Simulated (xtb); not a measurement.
# GFN2-xTB run of C2H7AlGaN (SMILES C[N]1[AlH][CH]1[GaH2])

Aim: a structure relaxation of C2H7AlGaN. 

The calculation is run with xtb 6.7.1.

## Step 1: Starting point

C2H7AlGaN: 12 atoms, total charge 0, spin state singlet. As SMILES, `C[N]1[AlH][CH]1[GaH2]`. All atoms were displaced at random from a relaxed shape. The run starts from this shape.

Bond lengths: C1–N2 1.400 Å, N2–Al3 1.833 Å, Al3–C4 1.921 Å, C4–Ga5 2.083 Å, C1–H6 1.058 Å, C1–H7 1.191 Å, C1–H8 1.097 Å, Al3–H9 1.483 Å, C4–H10 1.220 Å, Ga5–H11 1.563 Å, Ga5–H12 1.540 Å. Some angles: C1–N2–Al3 171.6°, N2–Al3–C4 50.6°, Al3–C4–Ga5 129.4°, N2–C1–H6 112.1°, N2–C1–H7 100.7°, N2–C1–H8 113.6°, N2–Al3–H9 153.9°, C4–Al3–H9 154.3°, Al3–C4–H10 122.4°, Ga5–C4–H10 108.2°. A long bond or contact: N2–C4 1.608 Å.

## Step 2: A structure relaxation at GFN2-xTB

Contents of .CHRG:

```
0
```

Contents of .UHF:

```
0
```

Contents of detailed.inp:

```
$opt
   engine=inertial
$end
```

Contents of mol.xyz:

```xyz
12
start
C     -1.081630    -0.034740     1.286570
N     -0.248070     0.779430     0.510230
Al     0.708790     2.050690    -0.400400
C      0.027530     0.363920    -1.018200
Ga     0.884650    -1.530840    -0.902170
H     -2.049010    -0.125740     0.869150
H     -0.533170    -1.086200     1.172600
H     -1.091330     0.235080     2.350000
H      1.545470     3.270970    -0.498790
H     -1.078290     0.250790    -1.522030
H      2.133090    -1.659440     0.029880
H      0.604910    -2.703210    -1.860880
```

The run is started by

```sh
xtb mol.xyz --input detailed.inp --opt normal > out.txt 2> xtb.err
```

What it wrote:

```text
* xtb version 6.7.1
[...]
          :  # basis functions                  39          :
[...]
          :  # electrons                        26          :
[...]
          :  Hamiltonian                  GFN2-xTB          :
[...]
          :  net charge                          0          :
          :  unpaired electrons                  0          :
[...]
   *** convergence criteria satisfied after 14 iterations ***
[...]
   *** GEOMETRY OPTIMIZATION CONVERGED AFTER 65 CYCLES ***
[...]
   *** convergence criteria satisfied after 3 iterations ***
[...]
         ::                     SUMMARY                     ::
         :::::::::::::::::::::::::::::::::::::::::::::::::::::
         :: total energy             -12.936182657180 Eh    ::
         :: gradient norm              0.000985656754 Eh/a0 ::
         :: HOMO-LUMO gap              1.554948033985 eV    ::
         ::.................................................::
         :: SCC energy               -13.062726805361 Eh    ::
         :: -> isotropic ES            0.045229596919 Eh    ::
         :: -> anisotropic ES          0.007383707453 Eh    ::
         :: -> anisotropic XC          0.002690747913 Eh    ::
         :: -> dispersion             -0.007743497192 Eh    ::
         :: repulsion energy           0.126544148181 Eh    ::
         :: add. restraining           0.000000000000 Eh    ::
         :: total charge               0.000000000000 e     ::
         :::::::::::::::::::::::::::::::::::::::::::::::::::::
[...]
        13        2.0000           -0.3444433              -9.3728 (HOMO)
        14                         -0.2873000              -7.8178 (LUMO)
[...]
     #   Z          covCN         q      C6AA      α(0)
     1   6 C        3.682    -0.003    20.844     6.538
     2   7 N        2.607    -0.256    26.649     7.667
     3  13 Al       2.537     0.380    94.696    19.951
     4   6 C        3.517    -0.121    24.355     7.282
     5  31 Ga       2.668     0.135   215.308    32.906
     6   1 H        0.923     0.033     2.541     2.493
     7   1 H        0.920     0.036     2.503     2.474
     8   1 H        0.925     0.045     2.379     2.412
     9   1 H        0.884    -0.068     4.577     3.349
    10   1 H        0.923     0.056     2.242     2.342
    11   1 H        0.887    -0.125     6.560     4.009
    12   1 H        0.886    -0.113     6.048     3.849
[...]
molecular dipole:
                 x           y           z       tot (Debye)
 q only:       -0.336       1.141       0.096
   full:       -0.481       1.197       0.120       3.294
molecular quadrupole (traceless):
[...]
          | TOTAL ENERGY              -12.936182657180 Eh   |
          | GRADIENT NORM               0.000985656754 Eh/α |
          | HOMO-LUMO GAP               1.554948033985 eV   |
           -------------------------------------------------
[...]
```

Standard error:

```text
normal termination of xtb
```

It also wrote xtbopt.xyz:

```text
12
 energy: -12.936182657180 gnorm: 0.000985656754 xtb: 6.7.1
C           -1.03867856997875       -0.07694488452267        1.27317993268614
N           -0.24787697517165        0.80703388343223        0.47559379753259
Al           0.70103440206649        2.02963372207819       -0.38790959951831
C           -0.05481153968388        0.34572180303395       -0.98457069356437
Ga           0.89218816257624       -1.46735825347544       -0.93802967317192
H           -2.06648626476364       -0.15835674355351        0.89516580097683
H           -0.59465422214432       -1.10398978229504        1.23850738420824
H           -1.06479637065585        0.25758446449320        2.30991749442404
H            1.55816806815912        3.29659940825701       -0.50835632009569
H           -1.00826480782165        0.30332946235758       -1.54060964729090
H            2.13952354386668       -1.67472484255921        0.04786098203642
H            0.60759457355121       -2.74781823724630       -1.86478945822308
```

It took 1.4 s on 1 thread of Intel Xeon at 2.50GHz (Skylake/Cascade Lake), shared host.

The path in brief:

| step | energy from the first frame kept (eV) |
| --- | --- |
| 0 | 0.0000 |
| 3 | -0.1618 |
| 6 | -0.3481 |
| 9 | -0.4039 |
| 12 | -0.4115 |
| 15 | -0.4235 |
| 18 | -0.4370 |
| 21 | -0.4464 |
| 24 | -0.4537 |
| 27 | -0.4582 |
| 30 | -0.4588 |
| 33 | -0.4594 |
| 36 | -0.4602 |
| 39 | -0.4612 |
| 42 | -0.4622 |
| 45 | -0.4629 |
| 48 | -0.4635 |
| 51 | -0.4644 |
| 54 | -0.4654 |
| 57 | -0.4664 |
| 60 | -0.4672 |
| 63 | -0.4674 |
| 65 | -0.4675 |

After the run. Bond lengths: C1–N2 1.429 Å, N2–Al3 1.772 Å, N2–C4 1.543 Å, Al3–C4 1.940 Å, C4–Ga5 2.046 Å, C1–H6 1.098 Å, C1–H7 1.119 Å, C1–H8 1.090 Å, Al3–H9 1.534 Å, C4–H10 1.105 Å, Ga5–H11 1.603 Å, Ga5–H12 1.606 Å. Some angles: C1–N2–Al3 174.1°, C1–N2–C4 114.3°, Al3–N2–C4 71.2°, N2–Al3–C4 48.9°, N2–C4–Al3 59.9°, N2–C4–Ga5 107.5°, Al3–C4–Ga5 125.6°, N2–C1–H6 111.8°, N2–C1–H7 109.3°, N2–C1–H8 110.8°.

## Step 3: Results

At GFN2-xTB:

```
                      quantity          value
       total energy at the end   -12.93618 Eh
                 dipole moment         3.29 D
                   HOMO energy       -9.37 eV
                   LUMO energy       -7.82 eV
                 HOMO–LUMO gap        1.55 eV
             dispersion energy  -20.33 kJ/mol
mean polarisability (D4 model)     95.3 bohr³
```

What this shows: At the final geometry: Bond lengths: C1–N2 1.429 Å, N2–Al3 1.772 Å, N2–C4 1.543 Å, Al3–C4 1.940 Å, C4–Ga5 2.046 Å, C1–H6 1.098 Å, C1–H7 1.119 Å, C1–H8 1.090 Å, Al3–H9 1.534 Å, C4–H10 1.105 Å, Ga5–H11 1.603 Å, Ga5–H12 1.606 Å. Some angles: C1–N2–Al3 174.1°, C1–N2–C4 114.3°, Al3–N2–C4 71.2°, N2–Al3–C4 48.9°, N2–C4–Al3 59.9°, N2–C4–Ga5 107.5°, Al3–C4–Ga5 125.6°, N2–C1–H6 111.8°, N2–C1–H7 109.3°, N2–C1–H8 110.8°. The optimisation took 65 steps and changed the energy by -0.467 eV.
